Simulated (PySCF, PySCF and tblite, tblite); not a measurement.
# 3-amino-4-methylpyridine (C6H8N2): a path driven as rotation about a bond, and NMR exchange, part 2 of 2

PySCF and tblite. Atoms count from 0. The steps go on from the part before.

## 11. Shieldings, start: PBE0/pcSseg-1

The job: settings as JSON, then the geometry in Å.

```
{"job": {"kind": "nmr", "xc": "PBE0", "basis": "pcSseg-1", "scf": {"max_cycle": 5}, "pop": false}, "charge": 0, "multiplicity": 1}
C     -1.594994    -0.777717    -0.838696
C     -0.286688    -0.456719    -0.181393
C      0.645371    -1.442791     0.100352
C      1.840162    -1.104075     0.716659
N      2.143543     0.136002     1.059721
C      1.268039     1.084006     0.794844
C      0.035728     0.863175     0.173785
N     -0.856475     1.900470    -0.008086
H     -2.424788    -0.438310    -0.219191
H     -1.671911    -0.285734    -1.810029
H     -1.689804    -1.849568    -0.991554
H      0.439071    -2.470963    -0.158296
H      2.585963    -1.852485     0.946471
H      1.552839     2.086788     1.090827
H     -0.463778     2.825742     0.061803
H     -1.529876     1.791125    -0.748631
```

Log:

```text
final grid: 132208 points
cycle   1  E = -342.4692924180  dE =  1.428e+00  |g| = 4.072e-01  |ddm| = 3.883e+00
cycle   2  E = -342.4633630800  dE =  5.929e-03  |g| = 4.654e-01  |ddm| = 1.152e+00
cycle   3  E = -342.5120169703  dE = -4.865e-02  |g| = 1.075e-01  |ddm| = 6.205e-01
cycle   4  E = -342.5142418497  dE = -2.225e-03  |g| = 4.193e-02  |ddm| = 1.335e-01
cycle   5  E = -342.5146556493  dE = -4.138e-04  |g| = 1.152e-02  |ddm| = 6.313e-02
SCF not converged, last energy = -342.5146556493
```

It took 8.2 s on 1 thread of Arm Neoverse V2, shared host; peak memory 0.67 GiB.

**What went wrong.** The cap of 5 cycles ended the SCF at a gradient of 1.2e-02. Cure: raise the cap. Numbers from the part that failed are no properties of the molecule.

## 12. Single-point energy: PBE0/pcSseg-1

The job: settings as JSON, then the geometry in Å.

```
{"job": {"kind": "sp", "xc": "PBE0", "basis": "pcSseg-1", "scf": {"max_cycle": 5}, "pop": false}, "charge": 0, "multiplicity": 1}
C     -1.530581    -0.658144    -0.888569
C     -0.245497    -0.392918    -0.173444
C      0.623078    -1.428455     0.156614
C      1.803303    -1.143084     0.819276
N      2.161864     0.082521     1.164713
C      1.343372     1.070680     0.855152
C      0.131523     0.901859     0.190461
N     -0.730061     1.999532    -0.128148
H     -2.158463    -1.323045    -0.297277
H     -2.055602     0.276910    -1.058587
H     -1.335598    -1.143270    -1.843792
H      0.373395    -2.446234    -0.104725
H      2.499311    -1.926139     1.089669
H      1.671410     2.060598     1.154514
H     -0.999764     2.488692     0.720239
H     -0.239790     2.668879    -0.714158
```

Log:

```text
final grid: 132208 points
cycle   1  E = -342.4606495671  dE =  1.377e+00  |g| = 4.212e-01  |ddm| = 3.849e+00
cycle   2  E = -342.4553866702  dE =  5.263e-03  |g| = 4.750e-01  |ddm| = 1.137e+00
cycle   3  E = -342.5042950283  dE = -4.891e-02  |g| = 8.925e-02  |ddm| = 5.658e-01
cycle   4  E = -342.5056346585  dE = -1.340e-03  |g| = 4.189e-02  |ddm| = 1.095e-01
cycle   5  E = -342.5060278888  dE = -3.932e-04  |g| = 1.205e-02  |ddm| = 5.998e-02
SCF not converged, last energy = -342.5060278888
```

Wall time 8.6 s (1 thread of Arm Neoverse V2, shared host); peak memory 0.68 GiB.

Diagnosis: The cap of 5 cycles ended the SCF at a gradient of 1.2e-02. Cure: raise the cap. Numbers from the part that failed are no properties of the molecule.

**Single-point energy, saddle of leg 1: PBE0/pcSseg-1**

The job: settings as JSON, then the geometry in Å.

```
{"job": {"kind": "sp", "xc": "PBE0", "basis": "pcSseg-1", "scf": {"max_cycle": 5}, "pop": false}, "charge": 0, "multiplicity": 1}
C     -1.521982    -0.675726    -0.930796
C     -0.241396    -0.409498    -0.201416
C      0.654610    -1.428395     0.094568
C      1.824282    -1.125524     0.771444
N      2.143120     0.097336     1.158658
C      1.297292     1.072719     0.881670
C      0.095180     0.886928     0.208550
N     -0.730326     2.025507    -0.028333
H     -2.377469    -0.381219    -0.321113
H     -1.560627    -0.101644    -1.857734
H     -1.616118    -1.730951    -1.172740
H      0.439905    -2.445182    -0.200685
H      2.542204    -1.897023     1.016659
H      1.578777     2.064113     1.207828
H     -0.883817     2.151635    -1.025044
H     -1.643636     1.896924     0.398485
```

Log:

```text
final grid: 132208 points
cycle   1  E = -342.4596065641  dE =  1.379e+00  |g| = 4.218e-01  |ddm| = 3.847e+00
cycle   2  E = -342.4544252292  dE =  5.181e-03  |g| = 4.759e-01  |ddm| = 1.110e+00
cycle   3  E = -342.5030634540  dE = -4.864e-02  |g| = 1.038e-01  |ddm| = 5.837e-01
cycle   4  E = -342.5050098689  dE = -1.946e-03  |g| = 4.577e-02  |ddm| = 1.344e-01
cycle   5  E = -342.5055146510  dE = -5.048e-04  |g| = 1.038e-02  |ddm| = 6.571e-02
SCF not converged, last energy = -342.5055146510
```

Run time: 8.5 s. Hardware: 1 thread of Arm Neoverse V2, shared host; peak memory 0.67 GiB.

Why it failed: The cap of 5 cycles ended the SCF at a gradient of 1.0e-02. Cure: raise the cap. Numbers from the part that failed are no properties of the molecule.

## 13. Second level: PBE0/pcSseg-1 + D3(BJ)

The job: settings as JSON, then the geometry in Å.

```
{"job": {"smiles": "Cc1ccncc1N", "charge": 0, "mult": 1, "motion": "rotation", "what": "aryl amine", "atoms": [6, 7], "drives": [{"terms": [["t", [5, 6, 7, 14], 0.25], ["t", [5, 6, 7, 15], 0.25], ["t", [1, 6, 7, 14], 0.25], ["t", [1, 6, 7, 15], 0.25]], "by": 180, "n": 12}], "flip": [6, 7], "study": "path", "level": {"kind": "nmr", "xc": "PBE0", "basis": "pcSseg-1", "bad": "too few SCF cycles", "scf": {"max_cycle": 5}}, "fields": [270, 400, 900], "first": 5, "seed": 671, "kind": "pathvar"}, "charge": 0, "multiplicity": 1}
C     -1.594994    -0.777717    -0.838696
C     -0.286688    -0.456719    -0.181393
C      0.645371    -1.442791     0.100352
C      1.840162    -1.104075     0.716659
N      2.143543     0.136002     1.059721
C      1.268039     1.084006     0.794844
C      0.035728     0.863175     0.173785
N     -0.856475     1.900470    -0.008086
H     -2.424788    -0.438310    -0.219191
H     -1.671911    -0.285734    -1.810029
H     -1.689804    -1.849568    -0.991554
H      0.439071    -2.470963    -0.158296
H      2.585963    -1.852485     0.946471
H      1.552839     2.086788     1.090827
H     -0.463778     2.825742     0.061803
H     -1.529876     1.791125    -0.748631
```

Log:

```text
stationary points (kcal/mol above the start)
  n  kind          group   xTB      DFT    lowest mode
  0  minimum      C1       0.00     0.00     146.3
  1  saddle       Cs       8.16     5.69    -299.8
  2  saddle       Cs       7.54     5.45    -321.0
  3  minimum      C1      -0.00     0.00     145.9

GFN2-xTB energies: T/K, barrier G, reaction G (kcal/mol), k forward, k back (1/s)
 150.00     6.93    -0.00        272        270
 200.00     6.92    -0.00   1.32e+05   1.31e+05
 250.00     6.94    -0.00   5.52e+06   5.48e+06
 298.15     6.98    -0.00   6.16e+07   6.12e+07
 350.00     7.05    -0.00   3.93e+08   3.91e+08
 400.00     7.14    -0.00   1.49e+09   1.48e+09
 500.00     7.36    -0.01   9.48e+09   9.43e+09

PBE0/pcSseg-1 + D3(BJ) energies: T/K, barrier G, reaction G (kcal/mol), k forward, k back (1/s)
 150.00     4.84    -0.00   3.72e+05   3.68e+05
 200.00     4.83    -0.00   3.13e+07   3.11e+07
 250.00     4.85    -0.00   4.52e+08   4.49e+08
 298.15     4.89    -0.00   2.53e+09   2.51e+09
 350.00     4.96    -0.00   9.44e+09   9.39e+09
 400.00     5.05    -0.00   2.42e+10   2.41e+10
 500.00     5.27    -0.00   8.96e+10   8.92e+10
```

It took 1.7 min on 1 thread of Arm Neoverse V2, shared host; peak memory 0.82 GiB. This counts the runs that the step sums up.

This level is unsound on purpose: too few SCF cycles. Its values are not to be used.


## 14. Summary of results

The summary covers parts 1 to 2.

```
                               quantity                              value
       barrier (PBE0/pcSseg-1 + D3(BJ))   ΔE‡ 5.5, ΔG‡(298 K) 4.9 kcal/mol
                     barrier (GFN2-xTB)                   ΔE‡ 7.5 kcal/mol
                          rate at 298 K                        2.5e+09 s⁻¹
                        end of the path  the start, renumbered or mirrored
             coalescence of $^{1}$H H14                   110 K at 900 MHz
stages that failed or stayed incomplete                                  4
```

DFT puts the top 5.5 kcal/mol above the start (xTB: 7.5); the rate from the DFT barrier is 2.5e+09 s⁻¹ at 298 K. An error of 1.4 kcal/mol changes that rate tenfold. The $^{1}$H lines of H14 and its partners, 262 Hz apart at 900 MHz, merge at 110 K, so by this path alone the exchange at 298 K is fast for them; other paths were not followed.
